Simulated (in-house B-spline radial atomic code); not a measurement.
# Ar⁹⁺: ionisation energy by several methods

Wanted: one ionisation energy, Ar⁹⁺ to configuration [He] 2s2 2p4, up the ladder of functionals.

The numbers are computed with in-house B-spline radial atomic code version 1 (scalar-relativistic (X2C), several functionals, spin-polarised; spherical all-electron atom at the radial basis limit), except any that are marked as measured or tabulated.

### Step 1. What is computed

```
element       : argon (Z = 18)
charge        : +9
electrons     : 9
configuration : [He] 2s2 2p5
nucleus       : Fermi, rms radius 3.427 fm
```

Outer shells as boxes (Hund's rule):

[He] 2s2 2p5
```
[He] core
2s [↑↓]
2p [↑↓][↑↓][↑ ]
```

Where spins are not typed, each open shell is filled with up spins first.

### Step 2. TPSS

The run's settings:

```ini
Z = 18
electrons = 9.0
configuration = [He] 2s2 2p5
hamiltonian = x2c
method = tpss,tpss
spin_polarised = True
nucleus = fermi
rms_radius = 3.4274
mass_number = 40
atomic_mass = 39.96238312204
speed_of_light = 137.035999084
```

From the run's result record (rounded, not every field):

```text
status: converged
scf [iteration, energy, orbital gradient]:
  - [1, -492.602941472, 0.0268]
  - [2, -492.603831393, 0.000552]
  - [3, -492.60383185, 0.000256]
  - [4, -492.603831925, 0.000121]
  - [5, -492.603831941, 9.7e-06]
  - [6, -492.603831942, 1.62e-06]
  - [7, -492.603831942, 2.55e-08]
energy [hartree]: {"total": -492.603831942, "kinetic": 495.893320028, "nuclear": -1093.89887036, "coulomb": 130.205462069, "xc": -24.8037436788}
orbitals [hartree, bohr; first row names the columns]:
  - ["name", "occ", "eps", "<r>", "<r^2>", "<1/r>", "r_max"]
  - ["1s up", 1.0, -124.2954, 0.085356, 0.0098103, 17.834, 0.055815]
  - ["1s down", 1.0, -124.19652, 0.0853, 0.009796, 17.843, 0.055804]
  - ["2s up", 1.0, -19.156868, 0.39869, 0.18751, 3.707, 0.33122]
  - ["2s down", 1.0, -18.979531, 0.40006, 0.18885, 3.6908, 0.33199]
  - ["2p up", 3.0, -16.812885, 0.35743, 0.15695, 3.5981, 0.27208]
  - ["2p down", 2.0, -16.612971, 0.35916, 0.1586, 3.5845, 0.27297]
sum_r [bohr^k]: {"-1": 61.0381, "1": 2.759993, "2": 1.184026}
radius_at_0.001 [bohr]: 1.264
radius_enclosing [bohr]: {"0.5": 0.2859, "0.9": 0.5558, "0.99": 0.8406}
slater [hartree]:
  F0(2s up,2s up): 2.2689
  F0(2s up,2s down): 2.265
  F0(2s up,2p up): 2.3822
  G1(2s up,2p up): 1.3933
  F0(2s up,2p down): 2.3775
  F0(2s down,2s down): 2.2612
  F0(2s down,2p up): 2.3777
  F0(2s down,2p down): 2.373
  G1(2s down,2p down): 1.3893
  F0(2p up,2p up): 2.5554
  F2(2p up,2p up): 1.2006
  F0(2p up,2p down): 2.5495
  F2(2p up,2p down): 1.1971
  F0(2p down,2p down): 2.5436
  F2(2p down,2p down): 1.1937
ionisation_energy [hartree]: 17.6653073
```

It took 0.38 s on 1 thread, shared host.

The run also solves the next ion with the same method; the record keeps the difference, ionisation_energy. radius_at_0.001 is where the density falls to 0.001 electrons per bohr³. Meta-GGA runs start from a PBE run whose iterations are not counted.

Radial density 4πr²n(r) and radial functions P(r) = rR(r):

```csv
r (bohr),4πr²n,2s down,2p down
0.00436,0.8829,0.1870,0.0039
0.00591,1.505,0.2439,0.0069
0.00800,2.512,0.3148,0.0123
0.0108,4.072,0.3999,0.0215
0.0147,6.461,0.5016,0.0381
0.0199,9.701,0.6098,0.0661
0.0270,13.70,0.7135,0.1135
0.0366,17.72,0.7861,0.1907
0.0495,20.42,0.7887,0.3107
0.0671,20.39,0.6692,0.4900
0.0909,17.44,0.3767,0.7354
0.123,13.97,-0.1056,1.0346
0.167,13.60,-0.7294,1.3455
0.226,16.72,-1.3183,1.5712
0.307,18.34,-1.6444,1.5986
0.415,14.05,-1.5393,1.3652
0.563,6.511,-1.0669,0.9243
0.763,1.571,-0.5156,0.4609
1.03,0.1691,-0.1611,0.1561
1.40,0.005497,-0.0265,0.0295
```

Clear maxima of the radial density (full grid of the record): 0.058, 0.31 bohr.

### Step 3. RPBE

The settings differ from step 2 so:

```diff
@@ -4,3 +4,3 @@
 hamiltonian = x2c
-method = tpss,tpss
+method = rpbe,pbe
 spin_polarised = True
```

Results of the run:

```text
status: converged
scf [iteration, energy, orbital gradient]:
  - [1, -485.569828236, 1.04]
  - [2, -492.129431708, 0.256]
  - [3, -492.496018442, 0.0997]
  - [4, -492.551584816, 0.0383]
  - [5, -492.560270705, 0.00916]
  - [6, -492.560877595, 2.08e-05]
  - [7, -492.560877596, 1.02e-06]
  - [8, -492.560877596, 3.97e-08]
energy [hartree]: {"total": -492.560877596, "kinetic": 495.868696835, "nuclear": -1093.85534847, "coulomb": 130.18258326, "xc": -24.7568092232}
orbitals [hartree, bohr; first row names the columns]:
  - ["name", "occ", "eps", "<r>"]
  - ["1s up", 1.0, -123.96821, 0.085406]
  - ["1s down", 1.0, -123.88212, 0.08534]
  - ["2s up", 1.0, -19.087185, 0.39914]
  - ["2s down", 1.0, -18.922926, 0.40045]
  - ["2p up", 3.0, -16.784041, 0.35739]
  - ["2p down", 2.0, -16.591619, 0.35916]
sum_r [bohr^k]: {"-1": 61.03609, "1": 2.760842, "2": 1.185193}
ionisation_energy [hartree]: 17.6488202
```

Wall time 0.25 s (1 thread, shared host).

### Step 4. PBEsol

The settings differ from step 3 so:

```diff
@@ -4,3 +4,3 @@
 hamiltonian = x2c
-method = rpbe,pbe
+method = pbesol
 spin_polarised = True
```

Results of the run:

```text
status: converged
scf [iteration, energy, orbital gradient]:
  - [1, -484.736679797, 1.04]
  - [2, -491.249951111, 0.269]
  - [3, -491.627029354, 0.104]
  - [4, -491.683869508, 0.0397]
  - [5, -491.692722868, 0.0097]
  - [6, -491.693343265, 2.43e-05]
  - [7, -491.693343266, 1.38e-06]
  - [8, -491.693343266, 3.37e-08]
energy [hartree]: {"total": -491.693343266, "kinetic": 494.920482786, "nuclear": -1092.85043732, "coulomb": 130.105829201, "xc": -23.8692179356}
orbitals [hartree, bohr; first row names the columns]:
  - ["name", "occ", "eps", "<r>"]
  - ["1s up", 1.0, -123.76066, 0.085519]
  - ["1s down", 1.0, -123.66535, 0.085458]
  - ["2s up", 1.0, -19.052085, 0.39964]
  - ["2s down", 1.0, -18.888498, 0.4009]
  - ["2p up", 3.0, -16.769764, 0.35745]
  - ["2p down", 2.0, -16.579426, 0.35914]
sum_r [bohr^k]: {"-1": 60.9793, "1": 2.762166, "2": 1.186125}
ionisation_energy [hartree]: 17.6369775
```

Run time: 0.23 s. Hardware: 1 thread, shared host.

### Step 5. OLYP

The settings differ from step 4 so:

```diff
@@ -4,3 +4,3 @@
 hamiltonian = x2c
-method = pbesol
+method = optx,lyp
 spin_polarised = True
```

Results of the run:

```text
status: converged
scf [iteration, energy, orbital gradient]:
  - [1, -485.573988898, 1.04]
  - [2, -492.191069367, 0.246]
  - [3, -492.537960455, 0.0965]
  - [4, -492.591246874, 0.0381]
  - [5, -492.599734702, 0.00879]
  - [6, -492.600301893, 4.94e-05]
  - [7, -492.600301896, 9.39e-07]
  - [8, -492.600301896, 6.23e-08]
energy [hartree]: {"total": -492.600301896, "kinetic": 495.873714159, "nuclear": -1093.93901342, "coulomb": 130.273880045, "xc": -24.8088826802}
orbitals [hartree, bohr; first row names the columns]:
  - ["name", "occ", "eps", "<r>"]
  - ["1s up", 1.0, -123.94921, 0.08544]
  - ["1s down", 1.0, -123.85926, 0.085351]
  - ["2s up", 1.0, -19.134757, 0.39867]
  - ["2s down", 1.0, -18.95672, 0.40002]
  - ["2p up", 3.0, -16.837199, 0.35691]
  - ["2p down", 2.0, -16.620377, 0.35894]
sum_r [bohr^k]: {"-1": 61.04026, "1": 2.758083, "2": 1.182555}
ionisation_energy [hartree]: 17.6655849
```

Wall time 0.23 s (1 thread, shared host).

### Step 6. PW91

The settings differ from step 5 so:

```diff
@@ -4,3 +4,3 @@
 hamiltonian = x2c
-method = optx,lyp
+method = pw91,pw91
 spin_polarised = True
```

Results of the run:

```text
status: converged
scf [iteration, energy, orbital gradient]:
  - [1, -485.514650253, 1.05]
  - [2, -492.088319679, 0.271]
  - [3, -492.472086963, 0.104]
  - [4, -492.52972523, 0.0396]
  - [5, -492.538615266, 0.00975]
  - [6, -492.539255487, 2.14e-05]
  - [7, -492.539255488, 1.05e-06]
  - [8, -492.539255488, 3.59e-08]
energy [hartree]: {"total": -492.539255488, "kinetic": 495.826665178, "nuclear": -1093.83459255, "coulomb": 130.203284077, "xc": -24.7346121964}
orbitals [hartree, bohr; first row names the columns]:
  - ["name", "occ", "eps", "<r>"]
  - ["1s up", 1.0, -123.99079, 0.085433]
  - ["1s down", 1.0, -123.89811, 0.085375]
  - ["2s up", 1.0, -19.08572, 0.39937]
  - ["2s down", 1.0, -18.921999, 0.40065]
  - ["2p up", 3.0, -16.797255, 0.35728]
  - ["2p down", 2.0, -16.608763, 0.35894]
sum_r [bohr^k]: {"-1": 61.03476, "1": 2.76054, "2": 1.185106}
ionisation_energy [hartree]: 17.6689354
```

It took 0.23 s on 1 thread, shared host.

### Step 7. LDA (VWN5)

The settings differ from step 6 so:

```diff
@@ -4,3 +4,3 @@
 hamiltonian = x2c
-method = pw91,pw91
+method = lda,vwn
 spin_polarised = True
```

Results of the run:

```text
status: converged
scf [iteration, energy, orbital gradient]:
  - [1, -484.009287977, 1.05]
  - [2, -490.479742179, 0.283]
  - [3, -490.878795068, 0.109]
  - [4, -490.938144469, 0.041]
  - [5, -490.947214092, 0.0104]
  - [6, -490.947877701, 2.95e-05]
  - [7, -490.947877704, 1.02e-06]
  - [8, -490.947877704, 2.55e-08]
energy [hartree]: {"total": -490.947877704, "kinetic": 493.89905575, "nuclear": -1091.76955699, "coulomb": 130.026059535, "xc": -23.103436002}
orbitals [hartree, bohr; first row names the columns]:
  - ["name", "occ", "eps", "<r>"]
  - ["1s up", 1.0, -123.56677, 0.08565]
  - ["1s down", 1.0, -123.46164, 0.085594]
  - ["2s up", 1.0, -19.025227, 0.40032]
  - ["2s down", 1.0, -18.865988, 0.40157]
  - ["2p up", 3.0, -16.772471, 0.3575]
  - ["2p down", 2.0, -16.587906, 0.35915]
sum_r [bohr^k]: {"-1": 60.91814, "1": 2.763942, "2": 1.187824}
ionisation_energy [hartree]: 17.6479559
```

It took 0.39 s on 1 thread, shared host.

### Step 8. revTPSS

The settings differ from step 7 so:

```diff
@@ -4,3 +4,3 @@
 hamiltonian = x2c
-method = lda,vwn
+method = revtpss,revtpss
 spin_polarised = True
```

Results of the run:

```text
status: converged
scf [iteration, energy, orbital gradient]:
  - [1, -492.453713553, 0.0272]
  - [2, -492.455147316, 0.000912]
  - [3, -492.455149686, 0.000386]
  - [4, -492.455150038, 0.000169]
  - [5, -492.455150099, 2.22e-05]
  - [6, -492.455150102, 2.08e-06]
  - [7, -492.455150102, 1.36e-08]
energy [hartree]: {"total": -492.455150102, "kinetic": 495.734950112, "nuclear": -1093.68226925, "coulomb": 130.140632288, "xc": -24.6484632499}
orbitals [hartree, bohr; first row names the columns]:
  - ["name", "occ", "eps", "<r>"]
  - ["1s up", 1.0, -124.33607, 0.085326]
  - ["1s down", 1.0, -124.24784, 0.08527]
  - ["2s up", 1.0, -19.16956, 0.39859]
  - ["2s down", 1.0, -18.989835, 0.39999]
  - ["2p up", 3.0, -16.798572, 0.35772]
  - ["2p down", 2.0, -16.595607, 0.35951]
sum_r [bohr^k]: {"-1": 61.02619, "1": 2.76134, "2": 1.185021}
ionisation_energy [hartree]: 17.6458401
```

It took 0.35 s on 1 thread, shared host.

### Step 9. BLYP

The settings differ from step 8 so:

```diff
@@ -4,3 +4,3 @@
 hamiltonian = x2c
-method = revtpss,revtpss
+method = b88,lyp
 spin_polarised = True
```

Results of the run:

```text
status: converged
scf [iteration, energy, orbital gradient]:
  - [1, -485.561532506, 1.05]
  - [2, -492.133357056, 0.276]
  - [3, -492.526037232, 0.106]
  - [4, -492.584712595, 0.0401]
  - [5, -492.593677067, 0.01]
  - [6, -492.594337241, 1.88e-05]
  - [7, -492.594337242, 1.26e-06]
  - [8, -492.594337242, 4.37e-08]
energy [hartree]: {"total": -492.594337242, "kinetic": 495.882479871, "nuclear": -1093.88860942, "coulomb": 130.20116166, "xc": -24.7893693527}
orbitals [hartree, bohr; first row names the columns]:
  - ["name", "occ", "eps", "<r>"]
  - ["1s up", 1.0, -124.0083, 0.085431]
  - ["1s down", 1.0, -123.91644, 0.085372]
  - ["2s up", 1.0, -19.076972, 0.3995]
  - ["2s down", 1.0, -18.908667, 0.40074]
  - ["2p up", 3.0, -16.792029, 0.35733]
  - ["2p down", 2.0, -16.599281, 0.35895]
sum_r [bohr^k]: {"-1": 61.03781, "1": 2.760934, "2": 1.185767}
ionisation_energy [hartree]: 17.6592438
```

It took 0.23 s on 1 thread, shared host.

### Step 10. The ladder

| method | rung | total energy (hartree) | ΔSCF (eV) | −ε highest (eV) | ΔSCF less tabulated (eV) |
| --- | --- | --- | --- | --- | --- |
| LDA (VWN5) | LDA | -490.9479 | 480.23 | 451.38 (2p down) | +0.47 |
| RPBE | GGA | -492.5609 | 480.25 | 451.48 (2p down) | +0.49 |
| PBEsol | GGA | -491.6933 | 479.93 | 451.15 (2p down) | +0.17 |
| OLYP | GGA | -492.6003 | 480.71 | 452.26 (2p down) | +0.95 |
| PW91 | GGA | -492.5393 | 480.80 | 451.95 (2p down) | +1.04 |
| BLYP | GGA | -492.5943 | 480.53 | 451.69 (2p down) | +0.77 |
| TPSS | meta-GGA | -492.6038 | 480.70 | 452.06 (2p down) | +0.94 |
| revTPSS | meta-GGA | -492.4552 | 480.17 | 451.59 (2p down) | +0.41 |

Against the tabulated ionisation energy, 479.76 ± 0.12 eV (semi-empirical; NIST Atomic Spectra Database), the best here is PBEsol (+0.17 eV) and the worst PW91 (+1.04 eV, or 0.22 %). Mean absolute error by rung (exchange-only levels left out): LDA 0.47 eV, GGA 0.68 eV, meta-GGA 0.67 eV. Relativistic terms that these runs lack can be as large as the gaps between close methods, so the nearest may be so by luck. Open shells are averaged (over orientations, and over spins where the run is restricted), while tables refer to the lowest levels. For the semilocal functionals minus the highest level recovers only 94 % of their own ΔSCF value, a mark of self-interaction.

What each method cost (CPU seconds, one thread, shared host; runs marked * also made radial tables):

| method | CPU time | miss (eV) |
| --- | --- | --- |
| PBEsol | 0.23 s | +0.17 |
| OLYP | 0.23 s | +0.95 |
| PW91 | 0.23 s | +1.04 |
| BLYP | 0.23 s | +0.77 |
| RPBE* | 0.25 s | +0.49 |
| revTPSS | 0.35 s | +0.41 |
| TPSS* | 0.38 s | +0.94 |
| LDA (VWN5) | 0.39 s | +0.47 |
